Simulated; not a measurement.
**InReP3: one candidate structure**

Aim: relax InReP3 from this start, cubic perovskite type (Pm-3m, No. 221), and see where it ends.

Method: DFT PBE, scalar-relativistic, plane waves, PAW.

### 1 Starting point

The structure is cubic, space group Pm-3m (No. 221). The conventional cell has a = 4.407 Å, b = 4.407 Å, c = 4.407 Å, α = 90.00°, β = 90.00°, γ = 90.00°. In (site symmetry m-3m) has 12 P at 3.12 Å as nearest neighbours. Around Re (site symmetry m-3m) lie 6 P at 2.20 Å. P (site symmetry 4/mmm) is surrounded by 2 Re at 2.20 Å and 4 In at 3.12 Å.

Structure file:

```
In Re P
1.0
     4.40664    0.00000    0.00000
     0.00000    4.40664    0.00000
     0.00000    0.00000    4.40664
In Re P
1 1 3
Direct
  0.00000 0.00000 0.00000
  0.50000 0.50000 0.50000
  0.00000 0.50000 0.50000
  0.50000 0.00000 0.50000
  0.50000 0.50000 0.00000
```

### 2 Probe: one point at the start

File input.yaml:

```yaml
crystal:
  lattice:
    - [4.4066441224, 0.0, 0.0]
    - [0.0, 4.4066441224, 0.0]
    - [0.0, 0.0, 4.4066441224]
  atoms:
    - { symbol: In, position: [0.0, 0.0, 0.0] }
    - { symbol: Re, position: [0.5, 0.5, 0.5] }
    - { symbol: P, position: [0.0, 0.5, 0.5] }
    - { symbol: P, position: [0.5, 0.0, 0.5] }
    - { symbol: P, position: [0.5, 0.5, 0.0] }
basis:
  ecutwfc: 420
kpoints:
  mp_grid: { grid: [4, 4, 4] }
hamiltonian:
  xc: pbe
scf:
  occupations: { method: gaussian, width: 0.1 }
  lower_state_search: "off"
output:
  forces: true
  stress: true
  eigenvalues: true
```

The run is started by

```
> dft run input.yaml --threads 1 --pin off --max-ram 2560MiB --backend cpu --events-out ev --progress --plain --runs-dir out
```

Standard output, cut to the lines that bear on the results:

```text
Warning: RAYON_NUM_THREADS=1 ignored (pool sized by the plan → 1); use --threads N
[...]
Pseudopotentials: kind: paw
Pseudopotential: In, paw, valence charge 13, recommended cutoff 420 eV (normal), In.paw
Pseudopotential: Re, paw, valence charge 15, recommended cutoff 420 eV (normal), Re.paw
Pseudopotential: P, paw, valence charge 5, recommended cutoff 420 eV (normal), P.paw
Functional definition: PBE
[...]
Crystal: 5 atoms, lattice volume = 85.570 Å³
Basis set: ecut = 420 eV, 1743 PW (Γ), exchange–correlation on 60×60×60 points (8 copies of the dense FFT grid, shifted against one another)
Bands: 27, of which v1, the nominal top of the filled ones, is band 22 counted from 1 (21 counted from 0)
Symmetry: 48 space group operations
Space group: Pm-3m (ITA 221), of the structure as read, at distance tolerance 4.4e-5 Å
k-points: 10 of 64
[...]
SCF iter   1: F=—  HF=-18729.061744 eV  |F-HF|=—  |Δ(HF+E_count)|=         —  Δρ=6.12e-3  dr2=4.53e-2  ethr=1.77e-3  ⟨swp⟩=9.7  Hψ=1430  notcnv=0
[...]
SCF iter   7: F=-18729.053610 eV  HF=-18729.053610 eV  |F-HF|=2.76e-9  |Δ(HF+E_count)|=   2.63e-8  Δρ=2.78e-6  dr2=7.07e-9  ethr=2.33e-10  ⟨swp⟩=9.1  Hψ=1218  notcnv=0
[...]
SCF converged after 7 iterations
Free energy (F): -18729.053610 eV
[...]
E sigma→0 (E₀):  -18729.039900 eV
Entropy (-TS):   -0.027420 eV (-5.484 meV/atom)
Fermi energy:    12.889542 eV
[...]
--- Forces (eV/Å), atoms counted from 1 ---
  atom   1  In    -0.00000000     0.00000000    -0.00000000
  atom   2  Re     0.00000000     0.00000000     0.00000000
  atom   3  P      0.00000000     0.00000000     0.00000000
  atom   4  P      0.00000000    -0.00000000     0.00000000
  atom   5  P      0.00000000    -0.00000000     0.00000000
[...]
--- Stress (GPa, compression-positive) ---
       29.854613      -0.000000       0.000000
       -0.000000      29.854613       0.000000
        0.000000       0.000000      29.854613
  P = ⅓ Tr σ = 29.8546 GPa (298.546 kbar)
--- Band table (eV; the first three rows and the last of 10) ---
  k-point 0: bands = ["-67.5417", "-29.7059", "-29.7059", "-29.7059", "-1.6551", "-1.6551", "-1.5989", "-1.5989", "-1.5989", "-1.4027", "1.8995", "1.8995", "7.7662", "7.7662", "7.7662", "9.2480", "9.6321", "9.6321", "9.6321", "12.0036", "12.0036", "12.0036", "13.4691", "13.4691", [...]
[...]
```

It took 2.8 s on 1 thread of Intel Xeon Platinum 8259CL at 2.50GHz (Skylake/Cascade Lake), shared host; peak memory 0.4 GiB.

Read-out: pressure 29.9 GPa, largest force 0.00 eV/Å, gap on this mesh none (metal). With stress or forces this large, a rough relaxation on a coarse mesh goes ahead of the careful one.

### 3 Coarse relaxation

input.yaml: that of step 2 with these lines changed.

```diff
@@ -24 +24,6 @@
   eigenvalues: true
+relax:
+  adjacent_minimum: "off"
+  f_tol: 0.04
+  max_steps: 70
+  cell: { stress_tol: 0.4 }
```

The run is started by

```
> dft run input.yaml --threads 1 --pin off --max-ram 2560MiB --backend cpu --events-out ev --progress --plain --runs-dir out
```

Standard output:

```text
Warning: RAYON_NUM_THREADS=1 ignored (pool sized by the plan → 1); use --threads N
Engine: dft, x86_64-unknown-linux-gnu
[... 5 set-up lines as earlier in the session ...]
  parameter kappa = 0.804
  parameter beta = 0.06672455060314922
  exchange = pbe_x(kappa = kappa, mu = beta*pi^2/3)
  correlation = pbe_c(beta = beta)
Crystal: 5 atoms, lattice volume = 85.570 Å³
Basis set: ecut = 420 eV, 1743 PW (Γ), exchange–correlation on 60×60×60 points (8 copies of the dense FFT grid, shifted against one another)
Bands: 27, of which v1, the nominal top of the filled ones, is band 22 counted from 1 (21 counted from 0)
[... 2 set-up lines as earlier in the session ...]
k-points: 10 of 64
Non-local potential: In, projectors of the file, l = 0: 2, l = 1: 2, l = 2: 2, l = 3: 2
Non-local potential: Re, projectors of the file, l = 0: 3, l = 1: 2, l = 2: 2, l = 3: 1
Non-local potential: P, projectors of the file, l = 0: 2, l = 1: 2, l = 2: 2
PAW form: soft (Blöchl's): semilocal exchange-correlation on the pseudo side does not see the compensation charge
PAW one-centre angular grid: In, 590 points (default); XC on 64 Gauss nodes
PAW one-centre angular grid: Re, 590 points (default); XC on 64 Gauss nodes
PAW one-centre angular grid: P, 110 points (default); XC on 64 Gauss nodes
Initial density: superposition of atomic densities (neutral atoms: chi_scale 0, normalization atom), corrected by the library's trained network
Initial wavefunctions: pseudopotential atomic-orbital guess
Functional: x = pbe(κ = 0.804, μ = 0.2195149727645171), c = pbe(β = 0.06672455060314922)
SCF iter   1: F=—  HF=-18729.061744 eV  |F-HF|=—  |Δ(HF+E_count)|=         —  Δρ=6.12e-3  dr2=4.53e-2  ethr=1.77e-3  ⟨swp⟩=9.7  Hψ=1430  notcnv=0
preconditioner: auto → Kerker (q_TF=auto, 2.433 Å⁻¹)  [metal: Δε(μ)=0.011 eV  Ē_g=10.106 eV  σ=0.100 eV  W_gap=0.06  n_scr=18 (ndim 8)  ℏωp=23.7 eV  f_vac=0.000  D(μ)=5.55/eV (n_scr^D=56)]
SCF iter   2: F=—  HF=-18729.056486 eV  |F-HF|=—  |Δ(HF+E_count)|=   5.26e-3  Δρ=3.07e-3  dr2=1.22e-2  ethr=1.05e-4  ⟨swp⟩=1.9  Hψ=387  notcnv=0
SCF iter   3: F=—  HF=-18729.053926 eV  |F-HF|=—  |Δ(HF+E_count)|=   2.56e-3  Δρ=7.97e-4  dr2=1.22e-3  ethr=2.84e-5  ⟨swp⟩=2.6  Hψ=423  notcnv=0
SCF iter   4: F=—  HF=-18729.053571 eV  |F-HF|=—  |Δ(HF+E_count)|=   3.56e-4  Δρ=1.56e-4  dr2=4.27e-5  ethr=2.84e-6  ⟨swp⟩=2.0  Hψ=353  notcnv=0
SCF iter   5: F=—  HF=-18729.053610 eV  |F-HF|=—  |Δ(HF+E_count)|=   3.95e-5  Δρ=4.31e-5  dr2=1.74e-6  ethr=9.93e-8  ⟨swp⟩=2.3  Hψ=439  notcnv=0
SCF iter   6: F=—  HF=-18729.053610 eV  |F-HF|=—  |Δ(HF+E_count)|=   1.33e-7  Δρ=1.11e-5  dr2=1.62e-7  ethr=4.05e-9  ⟨swp⟩=2.4  Hψ=443  notcnv=0
SCF iter   7: F=-18729.053610 eV  HF=-18729.053610 eV  |F-HF|=2.76e-9  |Δ(HF+E_count)|=   2.63e-8  Δρ=2.78e-6  dr2=7.07e-9  ethr=2.33e-10  ⟨swp⟩=9.1  Hψ=1218  notcnv=0
SCF 1 converged in 7 iterations: F = -18729.053610 eV  dr2 = 7.07e-9
relax step   1: F+E_penalty+E_count = -18729.05360991 eV  Δ(F+E_penalty+E_count) = +0.000e0 eV  max|allowed force component| = 4.022e-29 eV/Å  Δτ_max = 0.0000 Å  P = +29.855 GPa  Ω = 85.570 Å³  (7 SCF iters, dr2 threshold 1.00e-7 eV, accepted)
Crystal: 5 atoms, lattice volume = 98.705 Å³
Basis set: ecut = 420 eV, 1935 PW (Γ), exchange–correlation on 60×60×60 points (8 copies of the dense FFT grid, shifted against one another)
Initial density: handed on by an earlier stage of this run
Initial wavefunctions: those handed on with the density
iter 1 solved again at ethr=2.02e-3 eV; its pass at ethr=3.10e-3 eV (dr2=8.67e-1 eV) is discarded
SCF iter   1: F=—  HF=-18730.513685 eV  |F-HF|=—  |Δ(HF+E_count)|=         —  Δρ=1.77e-2  dr2=8.66e-1  ethr=2.02e-3  ⟨swp⟩=1.0  Hψ=1723  notcnv=0
preconditioner: auto → Kerker (q_TF=auto, 2.375 Å⁻¹)  [metal: Δε(μ)=0.129 eV  Ē_g=9.557 eV  σ=0.100 eV  W_gap=0.50  n_scr=26 (ndim 8)  ℏωp=22.1 eV  f_vac=0.000  D(μ)=5.83/eV (n_scr^D=56)]
SCF iter   2: F=—  HF=-18730.431228 eV  |F-HF|=—  |Δ(HF+E_count)|=   8.25e-2  Δρ=9.43e-3  dr2=2.76e-1  ethr=2.01e-3  ⟨swp⟩=1.5  Hψ=278  notcnv=0
preconditioner: auto → Resta (q_TF=auto, 2.375 Å⁻¹)  ε∞=6.4  [insulator: Δε(μ)=0.165 eV  Ē_g=9.521 eV  σ=0.100 eV  W_gap=0.50  n_scr=26 (ndim 8)  ℏωp=22.1 eV  f_vac=0.000  D(μ)=5.93/eV (n_scr^D=56)  ε∞_Penn≈6.4]
SCF iter   3: F=—  HF=-18730.387170 eV  |F-HF|=—  |Δ(HF+E_count)|=   4.41e-2  Δρ=1.39e-3  dr2=2.25e-3  ethr=6.43e-4  ⟨swp⟩=2.1  Hψ=350  notcnv=0
SCF iter   4: F=—  HF=-18730.387313 eV  |F-HF|=—  |Δ(HF+E_count)|=   1.44e-4  Δρ=3.48e-4  dr2=1.43e-4  ethr=5.23e-6  ⟨swp⟩=2.1  Hψ=460  notcnv=0
SCF iter   5: F=—  HF=-18730.387209 eV  |F-HF|=—  |Δ(HF+E_count)|=   1.04e-4  Δρ=5.67e-5  dr2=3.40e-6  ethr=3.32e-7  ⟨swp⟩=2.0  Hψ=332  notcnv=0
SCF iter   6: F=-18730.387210 eV  HF=-18730.387210 eV  |F-HF|=3.84e-8  |Δ(HF+E_count)|=   7.48e-7  Δρ=1.76e-5  dr2=3.03e-7  ethr=1.16e-9  ⟨swp⟩=9.6  Hψ=1366  notcnv=0
SCF 2 converged in 6 iterations: F = -18730.387210 eV  dr2 = 3.03e-7
relax step   2: F+E_penalty+E_count = -18730.38721023 eV  Δ(F+E_penalty+E_count) = -1.334e0 eV  max|allowed force component| = 3.318e-29 eV/Å  Δτ_max = 0.0000 Å  P = +5.563 GPa  Ω = 98.705 Å³  energy of the carried Pulay correction = -5.131e-3 eV  (6 SCF iters, dr2 threshold 5.00e-7 eV, accepted)
Crystal: 5 atoms, lattice volume = 102.296 Å³
Basis set: ecut = 420 eV, 2007 PW (Γ), exchange–correlation on 60×60×60 points (8 copies of the dense FFT grid, shifted against one another)
iter 1 solved again at ethr=8.13e-5 eV; its pass at ethr=3.10e-3 eV (dr2=3.49e-2 eV) is discarded
SCF iter   1: F=—  HF=-18730.467173 eV  |F-HF|=—  |Δ(HF+E_count)|=         —  Δρ=3.48e-3  dr2=3.50e-2  ethr=8.13e-5  ⟨swp⟩=1.5  Hψ=1605  notcnv=0
preconditioner: auto → Resta (q_TF=auto, 2.361 Å⁻¹)  ε∞=6.4  [insulator: Δε(μ)=0.206 eV  Ē_g=9.329 eV  σ=0.100 eV  W_gap=0.55  n_scr=26 (ndim 8)  ℏωp=21.7 eV  f_vac=0.000  D(μ)=6.26/eV (n_scr^D=80)  ε∞_Penn≈6.4]
SCF iter   2: F=—  HF=-18730.463345 eV  |F-HF|=—  |Δ(HF+E_count)|=   3.83e-3  Δρ=1.65e-3  dr2=8.47e-3  ethr=8.13e-5  ⟨swp⟩=1.1  Hψ=271  notcnv=0
SCF iter   3: F=—  HF=-18730.461955 eV  |F-HF|=—  |Δ(HF+E_count)|=   1.39e-3  Δρ=2.33e-4  dr2=4.13e-5  ethr=1.97e-5  ⟨swp⟩=1.8  Hψ=295  notcnv=0
SCF iter   4: F=—  HF=-18730.461857 eV  |F-HF|=—  |Δ(HF+E_count)|=   9.76e-5  Δρ=5.39e-5  dr2=2.82e-6  ethr=9.60e-8  ⟨swp⟩=2.6  Hψ=419  notcnv=0
iter 5 did not close the SCF: its close was put off for the readings that it lacked (scf_convergence_deferred on its scf_iter line)
SCF iter   5: F=-18730.461857 eV  HF=-18730.461857 eV  |F-HF|=3.37e-8  |Δ(HF+E_count)|=   5.64e-8  Δρ=1.25e-5  dr2=1.56e-7  ethr=6.56e-9  ⟨swp⟩=2.5  Hψ=437  notcnv=0
SCF iter   6: F=-18730.461857 eV  HF=-18730.461857 eV  |F-HF|=1.42e-10  |Δ(HF+E_count)|=   8.11e-9  Δρ=4.25e-6  dr2=1.82e-8  ethr=3.64e-10  ⟨swp⟩=4.7  Hψ=1283  notcnv=0
SCF 3 converged in 6 iterations: F = -18730.461857 eV  dr2 = 1.82e-8
relax step   3: F+E_penalty+E_count = -18730.46185740 eV  Δ(F+E_penalty+E_count) = -7.465e-2 eV  max|allowed force component| = 1.467e-29 eV/Å  Δτ_max = 0.0000 Å  P = +1.341 GPa  Ω = 102.296 Å³  energy of the carried Pulay correction = -6.410e-3 eV  (6 SCF iters, dr2 threshold 5.00e-7 eV, accepted)
Crystal: 5 atoms, lattice volume = 103.673 Å³
iter 1 solved again at ethr=1.04e-5 eV; its pass at ethr=3.10e-3 eV (dr2=4.48e-3 eV) is discarded
SCF iter   1: F=—  HF=-18730.467478 eV  |F-HF|=—  |Δ(HF+E_count)|=         —  Δρ=1.23e-3  dr2=4.39e-3  ethr=1.04e-5  ⟨swp⟩=1.9  Hψ=1476  notcnv=0
preconditioner: auto → Resta (q_TF=auto, 2.356 Å⁻¹)  ε∞=6.4  [insulator: Δε(μ)=0.219 eV  Ē_g=9.263 eV  σ=0.100 eV  W_gap=0.57  n_scr=26 (ndim 8)  ℏωp=21.6 eV  f_vac=0.000  D(μ)=6.36/eV (n_scr^D=80)  ε∞_Penn≈6.4]
SCF iter   2: F=—  HF=-18730.466999 eV  |F-HF|=—  |Δ(HF+E_count)|=   4.78e-4  Δρ=5.82e-4  dr2=1.07e-3  ethr=1.02e-5  ⟨swp⟩=1.0  Hψ=270  notcnv=0
SCF iter   3: F=—  HF=-18730.466823 eV  |F-HF|=—  |Δ(HF+E_count)|=   1.76e-4  Δρ=8.28e-5  dr2=4.91e-6  ethr=2.48e-6  ⟨swp⟩=1.9  Hψ=316  notcnv=0
SCF iter   4: F=—  HF=-18730.466720 eV  |F-HF|=—  |Δ(HF+E_count)|=   1.04e-4  Δρ=1.76e-5  dr2=3.29e-7  ethr=1.16e-9  ⟨swp⟩=5.9  Hψ=1420  notcnv=0
iter 5 did not close the SCF: its close was put off for the readings that it lacked (scf_convergence_deferred on its scf_iter line)
SCF iter   5: F=-18730.466720 eV  HF=-18730.466720 eV  |F-HF|=9.06e-10  |Δ(HF+E_count)|=   3.08e-8  Δρ=3.49e-6  dr2=1.43e-8  ethr=7.66e-10  ⟨swp⟩=2.3  Hψ=347  notcnv=0
SCF iter   6: F=-18730.466720 eV  HF=-18730.466720 eV  |F-HF|=4.37e-10  |Δ(HF+E_count)|=   2.14e-9  Δρ=1.29e-6  dr2=2.07e-9  ethr=3.32e-11  ⟨swp⟩=1.7  Hψ=806  notcnv=0
SCF 4 converged in 6 iterations: F = -18730.466720 eV  dr2 = 2.07e-9
relax step   4: F+E_penalty+E_count = -18730.46671959 eV  Δ(F+E_penalty+E_count) = -4.862e-3 eV  max|allowed force component| = 1.716e-29 eV/Å  Δτ_max = 0.0000 Å  P = -0.082 GPa  Ω = 103.673 Å³  energy of the carried Pulay correction = -6.888e-3 eV  (6 SCF iters, dr2 threshold 5.00e-7 eV, accepted)
Basis set: ecut = 420 eV, 2007 PW (Γ), exchange–correlation on 64×64×64 points (8 copies of the dense FFT grid, shifted against one another)
Initial wavefunctions: pseudopotential atomic-orbital guess (no wavefunctions were taken with the density)
iter 1 solved again at ethr=1.26e-6 eV; its pass at ethr=3.10e-3 eV (dr2=5.40e-4 eV) is discarded
SCF iter   1: F=—  HF=-18730.478878 eV  |F-HF|=—  |Δ(HF+E_count)|=         —  Δρ=3.10e-4  dr2=1.19e-5  ethr=1.26e-6  ⟨swp⟩=3.5  Hψ=2065  notcnv=0
preconditioner: auto → Resta (q_TF=auto, 2.356 Å⁻¹)  ε∞=6.4  [insulator: Δε(μ)=0.224 eV  Ē_g=9.257 eV  σ=0.100 eV  W_gap=0.57  n_scr=26 (ndim 8)  ℏωp=21.6 eV  f_vac=0.000  D(μ)=6.32/eV (n_scr^D=80)  ε∞_Penn≈6.4]
SCF iter   2: F=—  HF=-18730.478984 eV  |F-HF|=—  |Δ(HF+E_count)|=   1.06e-4  Δρ=1.60e-4  dr2=3.01e-6  ethr=2.76e-8  ⟨swp⟩=2.0  Hψ=445  notcnv=0
SCF iter   3: F=—  HF=-18730.479006 eV  |F-HF|=—  |Δ(HF+E_count)|=   2.22e-5  Δρ=1.82e-5  dr2=6.90e-8  ethr=7.00e-9  ⟨swp⟩=2.0  Hψ=483  notcnv=0
iter 4 did not close the SCF: its close was put off for the readings that it lacked (scf_convergence_deferred on its scf_iter line)
SCF iter   4: F=-18730.479007 eV  HF=-18730.479007 eV  |F-HF|=1.18e-9  |Δ(HF+E_count)|=   1.91e-7  Δρ=2.19e-6  dr2=2.90e-9  ethr=1.60e-10  ⟨swp⟩=2.0  Hψ=411  notcnv=0
iter 5 did not close the SCF: its close was put off for the readings that it lacked (scf_convergence_deferred on its scf_iter line)
SCF iter   5: F=-18730.479007 eV  HF=-18730.479007 eV  |F-HF|=2.18e-11  |Δ(HF+E_count)|=  4.44e-10  Δρ=2.42e-7  dr2=3.37e-11  ethr=6.74e-12  ⟨swp⟩=2.6  Hψ=482  notcnv=0
SCF iter   6: F=-18730.479007 eV  HF=-18730.479007 eV  |F-HF|=3.64e-12  |Δ(HF+E_count)|=  2.18e-11  Δρ=4.66e-8  dr2=1.93e-12  ethr=1.00e-12  ⟨swp⟩=3.2  Hψ=958  notcnv=0
SCF 5 converged in 6 iterations: F = -18730.479007 eV  dr2 = 1.93e-12
relax step   5: F+E_penalty+E_count = -18730.47900655 eV  Δ(F+E_penalty+E_count) = -1.229e-2 eV  max|allowed force component| = 1.834e-30 eV/Å  Δτ_max = 0.0000 Å  P = +0.060 GPa  Ω = 103.673 Å³  stress off target by 6.00e-2 GPa  SCF on the basis re-selected at this cell (its energy is not comparable with the rows above)  (6 SCF iters)
basis re-selected at this cell: Δ(F+E_penalty+E_count) = -1.229e-2 eV, ΔP = +0.142 GPa vs the last step (what re-selecting the basis moved, of the pressure what is left beyond the Pulay correction that the steps carried, after the strain that the cell walked since its last selection, with what the two solves' SCF thresholds leave and, on support functions, any second-order correction that the steps lacked; it is no measure of the basis error at this ecutwfc). The dense FFT grid was sized anew with the basis: this SCF ran on 32×32×32 points, the steps before it on 30×30×30, so part of this shift can come from that change (see relax.cell in the input reference). This SCF's stress stands 6.00e-2 GPa from its target on what of the cell is left free (relax.cell.stress_tol is 4.00e-1 GPa) and its largest allowed force component is 1.83e-30 eV/Å (relax.f_tol is 4.00e-2 eV/Å): within both
SCF converged after 6 iterations
Free energy (F): -18730.479007 eV
Harris-Foulkes:  -18730.479007 eV  (|F-HF|=3.64e-12)
Internal energy: -18730.447384 eV  (E = F + TS)
E sigma→0 (E₀):  -18730.463195 eV
Entropy (-TS):   -0.031623 eV (-6.325 meV/atom)
Fermi energy:    9.836924 eV
--- Per-component energies (eV) ---
  E_band       = -265.654725
  E_kinetic    = 987.339643
  E_local      = -2972.137081  (includes V_loc(G=0)·N_el)
  E_nonlocal   = 517.057878
  E_hartree    = 1123.386137
  E_xc         = -800.832881
  E_vxc        = -581.535088  (∫ρ·V_xc dr)
  E_paw        = -14518.228148  (= ΣΔE_a)
  E_vpaw       = -463.152328  (= ΣTr[D̂ρ^β])
  E_aug_tail   = -0.000037  (compensation charges beyond the density's cutoff)
  E_ewald      = -3067.032894
  E_smearing   = -0.031623  (= −TS)
  E_closure    = 0.000000  (closes the sum)
  Σ components = -18730.479007   (vs F -18730.479007, Δ=0.00e0)
--- Forces (eV/Å), atoms counted from 1 ---
  atom   1  In    -0.00000000     0.00000000    -0.00000000
  atom   2  Re    -0.00000000     0.00000000    -0.00000000
  atom   3  P      0.00000000     0.00000000     0.00000000
  atom   4  P     -0.00000000     0.00000000    -0.00000000
  atom   5  P      0.00000000     0.00000000    -0.00000000
  max |Σ_I F_I| component: 2.14e-30 eV/Å
--- Stress (GPa, compression-positive) ---
        0.059969       0.000000       0.000000
        0.000000       0.059969       0.000000
        0.000000       0.000000       0.059969
  P = ⅓ Tr σ = 0.0600 GPa (0.600 kbar)
--- Band table (eV; the first three rows and the last of 10) ---
  k-point 0: bands = ["-70.7799", "-32.7413", "-32.7413", "-32.7413", "-4.5050", "-4.5050", "-4.4833", "-4.4833", "-4.4833", "-3.0498", "-0.4181", "-0.4181", "5.5080", "5.5080", "5.5080", "6.2367", "7.3756", "7.3756", "7.3756", "9.2159", "9.2159", "9.2159", "10.0791", "10.0791", "10.0791", "10.2862", "10.2862"]
  k-point 1: bands = ["-70.7799", "-32.7431", "-32.7413", "-32.7413", "-4.5003", "-4.4951", "-4.4877", "-4.4877", "-4.4828", "-2.7237", "-0.4815", "-0.3995", "4.2938", "5.5914", "5.5914", "6.4623", "6.8335", "6.8335", "7.3955", "8.7152", "9.1018", "9.8238", "9.8238", "10.3860", "10.4597", "10.4597", "11.4065"]
  k-point 2: bands = ["-70.7798", "-32.7450", "-32.7413", "-32.7413", "-4.4956", "-4.4921", "-4.4921", "-4.4852", "-4.4824", "-2.2695", "-0.7113", "-0.3804", "4.0221", "5.2586", "5.6862", "5.6862", "6.4723", "6.4723", "7.4157", "8.3357", "10.0748", "10.0748", "10.4311", "10.5067", "10.6927", "11.0086", "11.0086"]
  k-point 9: bands = ["-70.7797", "-32.7448", "-32.7448", "-32.7448", "-4.5163", "-4.5163", "-4.5163", "-4.4684", "-4.4684", "-0.1176", "-0.1176", "-0.1176", "2.5274", "4.0793", "4.0793", "4.0793", "4.4880", "4.4880", "5.6827", "10.3390", "10.3390", "10.3390", "11.2936", "11.2936", "11.2936", "16.1530", "16.1530"]
--- Relaxed structure (4 steps of the walk, 4 accepted, 1 SCFs on fresh bases) ---
  F+E_penalty+E_count = -18730.47900655 eV   max|allowed force component| = 1.834e-30 eV/Å   (the final SCF, on the basis selected at the relaxed cell)
  cell:  # Å, volume = 103.6735 Å³
    - [4.6977428938830466, -1.7333369499485123e-33, 2.246918268451775e-33]
    - [-7.0617431294198645e-34, 4.6977428938830466, -2.5679065925163143e-34]
    - [1.4765462906968807e-33, -2.5679065925163143e-34, 4.6977428938830466]
  atoms:
    - { symbol: In, position: [3.7058315882070284e-35, -4.2339353526132736e-36, -4.097356792952318e-37] }
    - { symbol: Re, position: [0.5, 0.5, 0.5] }
    - { symbol: P, position: [-2.189809574852022e-35, 0.5, 0.5] }
    - { symbol: P, position: [0.5, -8.194713585570167e-37, 0.5] }
    - { symbol: P, position: [0.5, 0.5, 2.7315711952127565e-37] }
```

It took 13 s on 1 thread of Intel Xeon Platinum 8259CL at 2.50GHz (Skylake/Cascade Lake), shared host; peak memory 0.44 GiB.

Relaxation path:

| step | E - E(step 1) (eV/cell) | largest force component (eV/Å) | pressure (GPa) | volume (Å³) |
| --- | --- | --- | --- | --- |
| 1 | 0.0000 | 0.0000 | 29.85 | 85.57 |
| 2 | -1.3336 | 0.0000 | 5.56 | 98.71 |
| 3 | -1.4082 | 0.0000 | 1.34 | 102.30 |
| 4 | -1.4131 | 0.0000 | -0.08 | 103.67 |
| 5 | -1.4254 | 0.0000 | 0.06 | 103.67 |

Step 1 is the start. Step 5 repeats the geometry before it on a plane-wave basis chosen anew for that cell, so its energy need not be comparable with the rows above.

|  | before | after | change |
| --- | --- | --- | --- |
| a (Å) | 4.407 | 4.698 | +6.6 % |
| b (Å) | 4.407 | 4.698 | +6.6 % |
| c (Å) | 4.407 | 4.698 | +6.6 % |
| volume (Å³/atom) | 17.11 | 20.73 | +21.2 % |
| shortest distance (Å) | 2.203 | 2.349 | +6.6 % |
| space group (0.01 Å) | Pm-3m | Pm-3m | same |

Forces and stress were held to the start's 48 operations: a distortion of lower symmetry was not tested.

(Part 1 of 2 ends here.)
